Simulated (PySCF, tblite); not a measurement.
# C6H8Cl3NZn, a cluster of ions: infrared bands, NMR shifts, interaction energy, core binding energies and electronic excitations, part 4 of 4

tblite 0.8.0 and PySCF 2.14.0. Atoms count from 0, parts from 1.

### 9 Shielding tensors: BLYP/pcSseg-1 in acetonitrile

The job: settings as JSON, then the geometry in Å.

```
{"job": {"kind": "nmr", "xc": "BLYP", "basis": "pcSseg-1", "pop": false, "solvent": "acetonitrile", "scf": {"conv": 1e-07}}, "charge": 0, "multiplicity": 1, "parts": [{"atoms": "0-14", "charge": 1, "multiplicity": 1}, {"atoms": "15-18", "charge": -1, "multiplicity": 1}]}
C      2.189048    -0.108414    -0.178124
N      0.752412    -0.061050    -0.110473
C      0.111282     1.101900     0.043320
C     -1.251822     1.148965     0.217386
C     -1.975372    -0.041456     0.246421
C     -1.294846    -1.234647     0.103199
C      0.083338    -1.216062    -0.044063
H      2.509513    -0.782339    -0.970669
H      2.602995     0.882482    -0.346522
H      2.541965    -0.500918     0.781769
H      0.707222     2.001959     0.026825
H     -1.742128     2.101005     0.337696
H     -3.045437    -0.027827     0.381694
H     -1.786641    -2.194109     0.143798
H      0.628697    -2.139037    -0.161679
Cl    -0.589010    -4.337783     0.968763
Zn     0.329307    -3.666833     2.908649
Cl     0.940304    -4.711128     4.715843
Cl     1.031223    -1.494653     2.512139
```

With the program's defaults for keys left out, this is: GIAO BLYP/pcSseg-1 NMR shielding, non-relativistic, IEF-PCM acetonitrile.

What it wrote:

```text
final grid: 169496 points
cycle   1  E = -3447.7796042424  dE =  7.975e-01  |g| = 1.558e+00  |ddm| = 4.262e+00
cycle   2  E = -3447.0065271623  dE =  7.731e-01  |g| = 3.271e+00  |ddm| = 2.772e+00
cycle   3  E = -3448.0589148969  dE = -1.052e+00  |g| = 2.127e-01  |ddm| = 1.742e+00
cycle   4  E = -3448.0612370826  dE = -2.322e-03  |g| = 1.915e-01  |ddm| = 3.480e-01
cycle   5  E = -3448.0691501525  dE = -7.913e-03  |g| = 6.999e-02  |ddm| = 1.882e-01
cycle   6  E = -3448.0702878061  dE = -1.138e-03  |g| = 1.153e-02  |ddm| = 5.781e-02
cycle   7  E = -3448.0702995752  dE = -1.177e-05  |g| = 3.092e-03  |ddm| = 7.006e-03
cycle   8  E = -3448.0703014889  dE = -1.914e-06  |g| = 1.274e-03  |ddm| = 3.392e-03
cycle   9  E = -3448.0703018856  dE = -3.967e-07  |g| = 4.196e-04  |ddm| = 1.450e-03
cycle  10  E = -3448.0703019275  dE = -4.186e-08  |g| = 1.519e-04  |ddm| = 4.554e-04
converged SCF energy = -3448.0703019275

GIAO shielding tensors (ppm)
atom      isotropic    diamagn.    paramagn.     s11        s22        s33       span
  0 C      129.041     245.467    -116.426     95.856    114.288    176.978     81.122
  1 N       36.164     332.193    -296.029   -103.748     -1.577    213.817    317.565
  2 C       32.555     254.162    -221.607    -59.070     24.370    132.365    191.434
  3 C       45.888     255.546    -209.657    -60.786     29.904    168.547    229.333
  4 C       29.312     251.983    -222.671    -85.068     -3.858    176.863    261.931
  5 C       41.868     255.797    -213.929    -62.002     17.580    170.025    232.027
  6 C       22.712     254.119    -231.407    -71.040     -1.654    140.829    211.870
  7 H       27.538      28.578      -1.040     23.055     26.384     33.175     10.120
  8 H       27.826      29.008      -1.182     23.080     26.879     33.520     10.440
  9 H       26.313      28.985      -2.673     20.711     27.841     30.385      9.674
 10 H       23.592      31.936      -8.344     18.887     24.125     27.764      8.877
 11 H       23.908      30.555      -6.647     20.817     24.700     26.206      5.389
 12 H       23.411      30.139      -6.728     20.359     23.024     26.850      6.492
 13 H       22.689      31.537      -8.848     17.638     20.171     30.259     12.621
 14 H       22.462      32.959     -10.497     17.630     21.167     28.590     10.960
 15 Cl     992.863    1149.777    -156.913    950.981    957.205   1070.405    119.424
 16 Zn    1586.580    2523.912    -937.333   1259.053   1591.404   1909.283    650.230
 17 Cl    1043.086    1147.994    -104.909    979.171   1035.018   1115.068    135.897
 18 Cl     922.098    1151.558    -229.460    840.044    952.087    974.162    134.118

== part 1 alone, relaxed ==
final grid: 121216 points
cycle   1  E = -287.8421862767  dE =  1.087e+00  |g| = 4.541e-01  |ddm| = 3.613e+00
cycle   2  E = -287.6925378991  dE =  1.496e-01  |g| = 8.994e-01  |ddm| = 1.023e+00
cycle   3  E = -287.8875871065  dE = -1.950e-01  |g| = 1.634e-01  |ddm| = 7.309e-01
cycle   4  E = -287.8938118174  dE = -6.225e-03  |g| = 5.059e-02  |ddm| = 1.576e-01
cycle   5  E = -287.8944392559  dE = -6.274e-04  |g| = 1.459e-02  |ddm| = 4.623e-02
cycle   6  E = -287.8944848734  dE = -4.562e-05  |g| = 5.571e-03  |ddm| = 1.341e-02
cycle   7  E = -287.8944922250  dE = -7.352e-06  |g| = 1.021e-03  |ddm| = 4.307e-03
cycle   8  E = -287.8944924720  dE = -2.470e-07  |g| = 2.638e-04  |ddm| = 9.853e-04
cycle   9  E = -287.8944924849  dE = -1.289e-08  |g| = 1.093e-04  |ddm| = 2.238e-04
converged SCF energy = -287.8944924849

GIAO shielding tensors (ppm)
atom      isotropic    diamagn.    paramagn.     s11        s22        s33       span
  0 C      128.811     244.005    -115.194     92.454    113.976    180.004     87.550
  1 N       29.266     331.676    -302.410   -121.337     -3.327    212.462    333.799
  2 C       28.976     253.374    -224.398    -62.951     13.577    136.303    199.254
  3 C       41.572     254.912    -213.340    -68.508     23.211    170.014    238.522
  4 C       25.859     251.480    -225.621    -89.928    -10.709    178.214    268.143
  5 C       41.533     254.974    -213.441    -68.339     23.122    169.816    238.155
  6 C       28.907     253.452    -224.545    -63.000     15.013    134.708    197.708
  7 H       27.005      27.523      -0.518     23.679     24.545     32.790      9.111
  8 H       27.261      27.959      -0.698     22.723     26.692     32.367      9.644
  9 H       27.376      28.085      -0.709     22.835     26.965     32.329      9.494
 10 H       23.115      31.109      -7.994     18.629     22.891     27.826      9.197
 11 H       23.510      29.678      -6.168     20.582     23.345     26.602      6.020
 12 H       23.105      29.146      -6.041     20.551     22.351     26.412      5.860
 13 H       23.530      29.673      -6.143     20.611     23.364     26.614      6.003
 14 H       23.133      31.129      -7.996     18.702     22.948     27.748      9.046

== part 2 alone, relaxed ==
final grid: 48280 points
cycle   1  E = -3159.9526418675  dE = -3.827e-01  |g| = 1.478e+00  |ddm| = 2.135e+00
cycle   2  E = -3159.3326207233  dE =  6.200e-01  |g| = 3.116e+00  |ddm| = 2.447e+00
cycle   3  E = -3160.1834468738  dE = -8.508e-01  |g| = 1.625e-01  |ddm| = 1.512e+00
cycle   4  E = -3160.1881808571  dE = -4.734e-03  |g| = 9.649e-02  |ddm| = 2.776e-01
cycle   5  E = -3160.1899400493  dE = -1.759e-03  |g| = 1.301e-02  |ddm| = 9.199e-02
cycle   6  E = -3160.1899549961  dE = -1.495e-05  |g| = 2.327e-03  |ddm| = 5.641e-03
cycle   7  E = -3160.1899562980  dE = -1.302e-06  |g| = 3.099e-04  |ddm| = 2.738e-03
cycle   8  E = -3160.1899563194  dE = -2.134e-08  |g| = 4.552e-05  |ddm| = 3.464e-04
converged SCF energy = -3160.1899563194

GIAO shielding tensors (ppm)
atom      isotropic    diamagn.    paramagn.     s11        s22        s33       span
  0 Cl    1033.451    1148.755    -115.304    974.181   1015.060   1111.111    136.930
  1 Zn    1579.063    2522.959    -943.896   1256.010   1739.445   1741.735    485.725
  2 Cl    1033.480    1148.755    -115.274    974.090   1015.127   1111.225    137.136
  3 Cl    1033.305    1148.756    -115.451    973.945   1014.760   1111.210    137.265
```

It took 2.3 min on 1 thread of Intel Xeon at 2.70GHz, shared host; peak memory 1.4 GiB.

In short: δ C6 156.2, C4 149.6, C2 146.4, C5 137.1, H14 9.32, H13 9.09 ppm.

### 10 Side by side: NMR shifts

Shifts (ppm) of some atoms, chosen among heavy atoms and hydrogens apart, with basis size and wall time:

```
                          run     C6     C2     C5     C3    C0   H13    H9  functions     time
                PBE0/pcSseg-1  158.4  144.6  139.2  130.3  47.7  9.72  6.02        276  3.2 min
BLYP/pcSseg-1 in acetonitrile  156.2  146.4  137.1  133.0  49.9  9.09  5.47        276  2.3 min
```

### 11 Side by side

Energies in kcal/mol, with wall time:

| run | counterpoise | BSSE | electrostatic | Pauli | orbital | dispersion | time |
| --- | --- | --- | --- | --- | --- | --- | --- |
| PBE0-D3(BJ)/def2-SVPD | -77.86 | 3.18 | -88.90 | 31.33 | -19.27 | -4.20 | 5.5 min |
| revPBE/cc-pVDZ | -70.02 | 2.45 | -85.88 | 32.26 | -18.85 | – | 3.6 min |

### 12 Results

The summary covers parts 1 to 4.

```
                                                     quantity                                                         value
                                    binding energy (GFN2-xTB)  -77.34 kcal/mol (rough: tight binding is poor for bare ions)
                    strongest single infrared mode (GFN2-xTB)                                                      270 cm⁻¹
                       ¹³C shifts against TMS (PBE0/pcSseg-1)                   158.4, 150.9, 144.6, 139.2, 130.3, 47.7 ppm
                        ¹H shifts against TMS (PBE0/pcSseg-1)            9.83, 9.72, 8.45, 7.90, 7.71, 6.02, 4.03, 3.56 ppm
                       ¹⁵N shifts against NH3 (PBE0/pcSseg-1)                                                     218.1 ppm
                      ³⁵Cl shifts against HCl (PBE0/pcSseg-1)                                             15, -65, -100 ppm
                             shieldings of Zn (PBE0/pcSseg-1)                                               Zn16 1625.8 ppm
                              largest proton shift on binding                                                 H9, +1.56 ppm
     interaction energy, counterpoise (PBE0-D3(BJ)/def2-SVPD)                                               -77.86 kcal/mol
                                          superposition error                                                 3.18 kcal/mol
                            binding energy (with deformation)                                               -73.77 kcal/mol
              ΔG of binding, 298 K, 1 atm (xTB thermal terms)                                                -62.4 kcal/mol
 C1s binding energies, SCAN/pcX-2 (standing for 1 of 6 atoms)                                                  C0 293.21 eV
Cl2p binding energies, SCAN/pcX-2 (standing for 1 of 3 atoms)                                                Cl18 204.42 eV
                          lowest singlet (CAM-B3LYP/def2-SVP)                                   4.03 eV (308 nm), f = 0.075
                                               lowest triplet                                                       3.40 eV
                                     range of the shift of C3                                            130.3 to 133.0 ppm
  range of the interaction energy over the runs of this table                                     -77.86 to -70.02 kcal/mol
```

What this shows: At its xTB geometry the search ends with the contact H9···Cl18 (weak hydrogen bond, 2.50 Å); 4 starts can't prove it the lowest minimum. Further contacts there: H13···Cl15 (weak hydrogen bond, 2.59 Å). No mode is imaginary at GFN2-xTB; the softest lies at 6 cm⁻¹. At PBE0/pcSseg-1: Shielding is most anisotropic at Zn16 (span 640 ppm, paramagnetic term -898 ppm). NICS(1)zz of -26 ppm above the planar ring from N1 marks a diatropic (aromatic) ring current. On binding (GIAO PBE0/pcSseg-1 NMR shielding, non-relativistic, gas phase), H9 moves most among the protons, 1.56 ppm downfield. With harmonic xTB thermal terms the free energy of binding in the gas phase is about -62.4 kcal/mol; soft modes make that rough. The geometry is that of tight binding, not a minimum at this level, so the binding values are rough. The interaction energy runs from -77.86 (PBE0-D3(BJ)/def2-SVPD) to -70.02 kcal/mol (revPBE/cc-pVDZ). Some runs hold a dispersion term and some don't. Tight-binding geometries are rough for metal atoms; that holds for every run here that uses one unrelaxed.
